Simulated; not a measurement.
# Molecular dynamics of Sr4HCl5F4

input.yaml

```yaml
accuracy: low
crystal:
  lattice:
    - [5.840174, 0.0, 0.0]
    - [0.0, 6.976611, 0.0]
    - [0.0, 0.0, 17.380131]
  atoms:
    - { symbol: Sr, position: [0.75044931, 0.18371371, 0.12320794] }
    - { symbol: Sr, position: [0.25065047, 0.81534216, 0.12311039] }
    - { symbol: Cl, position: [0.2511718, 0.37646385, 0.1409591] }
    - { symbol: Cl, position: [0.75092794, 0.62067699, 0.14113793] }
    - { symbol: F, position: [0.5, 0.0, 0.057537] }
    - { symbol: F, position: [0.0, 0.0, 0.057537] }
    - { symbol: Sr, position: [0.25497357, 0.23703003, 0.2891146] }
    - { symbol: Sr, position: [0.7525996, 0.76114106, 0.28999008] }
    - { symbol: Cl, position: [0.75507589, 0.33341001, 0.33544422] }
    - { symbol: Cl, position: [0.24978474, 0.65886088, 0.33203936] }
    - { symbol: F, position: [1.00312161, -0.00061164, 0.23182163] }
    - { symbol: F, position: [0.50267218, -0.00049928, 0.23060896] }
    - { symbol: Cl, position: [0.60752201, 0.89308481, 0.46093772] }
    - { symbol: H, position: [0.75630197, 1.02019023, 0.48251935] }
basis:
  ecutwfc: 420.0
kpoints:
  mp_grid: { grid: [2, 2, 1] }
hamiltonian:
  xc: pbe
  dispersion: d3bj
scf:
  occupations: { method: fermi_dirac, width: 0.02 }
  lower_state_search: "off"
md:
  timestep: 0.5
  n_steps: 170
  ensemble: nve
  temperature: 600.0
  initial_velocities: maxwell_boltzmann
  seed: 786419
  constraints: [{ sites: [4, 5] }]
```

Run as:

```bash
$ dft run input.yaml --threads 1 --pin off --max-ram 3072MiB --backend cpu --events-out ev --progress --plain --runs-dir out
```

It starts from a partly relaxed structure (largest force component 0.07 eV/Å).

Output, in part (step lines):

```
md step     0: t =     0.00 fs  T =   600.0 K  F+E_penalty+E_count = -22851.40009706 eV  E_kin = 0.930672 eV  conserved = -22850.46942507 eV  (9 SCF iters)
md step     1: t =     0.50 fs  T =   599.5 K  F+E_penalty+E_count = -22851.39938130 eV  E_kin = 0.929956 eV  conserved = -22850.46942519 eV  (6 SCF iters)
md step     2: t =     1.00 fs  T =   598.7 K  F+E_penalty+E_count = -22851.39808883 eV  E_kin = 0.928667 eV  conserved = -22850.46942230 eV  (6 SCF iters)
md step     3: t =     1.50 fs  T =   597.5 K  F+E_penalty+E_count = -22851.39626496 eV  E_kin = 0.926848 eV  conserved = -22850.46941704 eV  (6 SCF iters)
md step     4: t =     2.00 fs  T =   596.1 K  F+E_penalty+E_count = -22851.39399310 eV  E_kin = 0.924582 eV  conserved = -22850.46941092 eV  (6 SCF iters)
md step     5: t =     2.50 fs  T =   594.4 K  F+E_penalty+E_count = -22851.39137080 eV  E_kin = 0.921965 eV  conserved = -22850.46940574 eV  (2 SCF iters)
md step     6: t =     3.00 fs  T =   592.5 K  F+E_penalty+E_count = -22851.38848094 eV  E_kin = 0.919078 eV  conserved = -22850.46940298 eV  (4 SCF iters)
md step     7: t =     3.50 fs  T =   590.5 K  F+E_penalty+E_count = -22851.38536717 eV  E_kin = 0.915964 eV  conserved = -22850.46940353 eV  (2 SCF iters)
[... lines left out ...]
md step   168: t =    84.00 fs  T =   316.8 K  F+E_penalty+E_count = -22850.96086359 eV  E_kin = 0.491467 eV  conserved = -22850.46939699 eV  (3 SCF iters)
md step   169: t =    84.50 fs  T =   319.1 K  F+E_penalty+E_count = -22850.96434613 eV  E_kin = 0.494954 eV  conserved = -22850.46939232 eV  (2 SCF iters)
md step   170: t =    85.00 fs  T =   321.3 K  F+E_penalty+E_count = -22850.96774302 eV  E_kin = 0.498356 eV  conserved = -22850.46938732 eV  (6 SCF iters)
```

The steps, from the saved trajectory:

| time (fs) | T (K) | potential energy less start (eV) | conserved less start (meV/atom) |
| --- | --- | --- | --- |
| 0.0 | 600 | 0.000 | 0.00 |
| 2.5 | 594 | 0.009 | 0.00 |
| 5.0 | 583 | 0.026 | 0.00 |
| 7.5 | 566 | 0.053 | 0.00 |
| 10.0 | 543 | 0.088 | 0.00 |
| 12.5 | 517 | 0.129 | 0.00 |
| 15.0 | 485 | 0.178 | 0.00 |
| 17.5 | 452 | 0.229 | 0.00 |
| 20.0 | 416 | 0.285 | 0.00 |
| 22.5 | 381 | 0.340 | 0.00 |
| 25.0 | 346 | 0.394 | 0.00 |
| 27.5 | 312 | 0.447 | 0.00 |
| 30.0 | 281 | 0.494 | 0.00 |
| 32.5 | 253 | 0.538 | 0.00 |
| 35.0 | 230 | 0.574 | 0.00 |
| 37.5 | 210 | 0.606 | 0.00 |
| 40.0 | 195 | 0.629 | 0.00 |
| 42.5 | 184 | 0.646 | 0.00 |
| 45.0 | 176 | 0.657 | 0.00 |
| 47.5 | 174 | 0.661 | 0.00 |
| 50.0 | 173 | 0.662 | 0.00 |
| 52.5 | 177 | 0.657 | 0.00 |
| 55.0 | 181 | 0.650 | 0.00 |
| 57.5 | 189 | 0.638 | 0.00 |
| 60.0 | 198 | 0.624 | 0.00 |
| 62.5 | 208 | 0.608 | 0.00 |
| 65.0 | 220 | 0.590 | 0.00 |
| 67.5 | 231 | 0.573 | 0.00 |
| 70.0 | 244 | 0.552 | 0.00 |
| 72.5 | 257 | 0.531 | 0.00 |
| 75.0 | 271 | 0.511 | 0.00 |
| 77.5 | 284 | 0.490 | 0.00 |
| 80.0 | 296 | 0.472 | 0.00 |
| 82.5 | 309 | 0.451 | 0.00 |
| 85.0 | 321 | 0.432 | 0.00 |

The run went to its last step. The conserved energy stayed within 0.0046 meV per atom of its start (net change 0.0027 meV per atom), so the integration is sound. A run of 0.085 ps of so small a system gives no equilibrium averages. Limits of this set-up: coarse k mesh, thin slab, slab without dipole correction, low accuracy level.

Mean squared displacements from the first frame to the last: Sr 0.03 Å², Cl 0.10 Å², F 0.01 Å², H 0.37 Å².

Last frame:

```xyz
14
Lattice="5.8402 0.0000 0.0000 0.0000 6.9766 0.0000 0.0000 0.0000 17.3801" Properties=species:S:1:pos:R:3
Sr 4.208 1.343 2.096
Sr 1.391 5.561 2.105
Cl 1.401 2.463 2.271
Cl 4.402 4.278 2.649
F 2.920 0.000 1.000
F 0.000 0.000 1.000
Sr 1.503 1.602 5.096
Sr 4.446 5.439 5.266
Cl 4.611 2.036 6.165
Cl 1.487 4.458 5.746
F 5.740 0.134 4.102
F 2.876 -0.046 4.098
Cl 3.281 5.951 7.954
H 3.874 7.098 8.108
```

Run time: 15 min on 1 thread of Arm Neoverse V1, with other jobs on the host, peak memory 0.84 GiB.
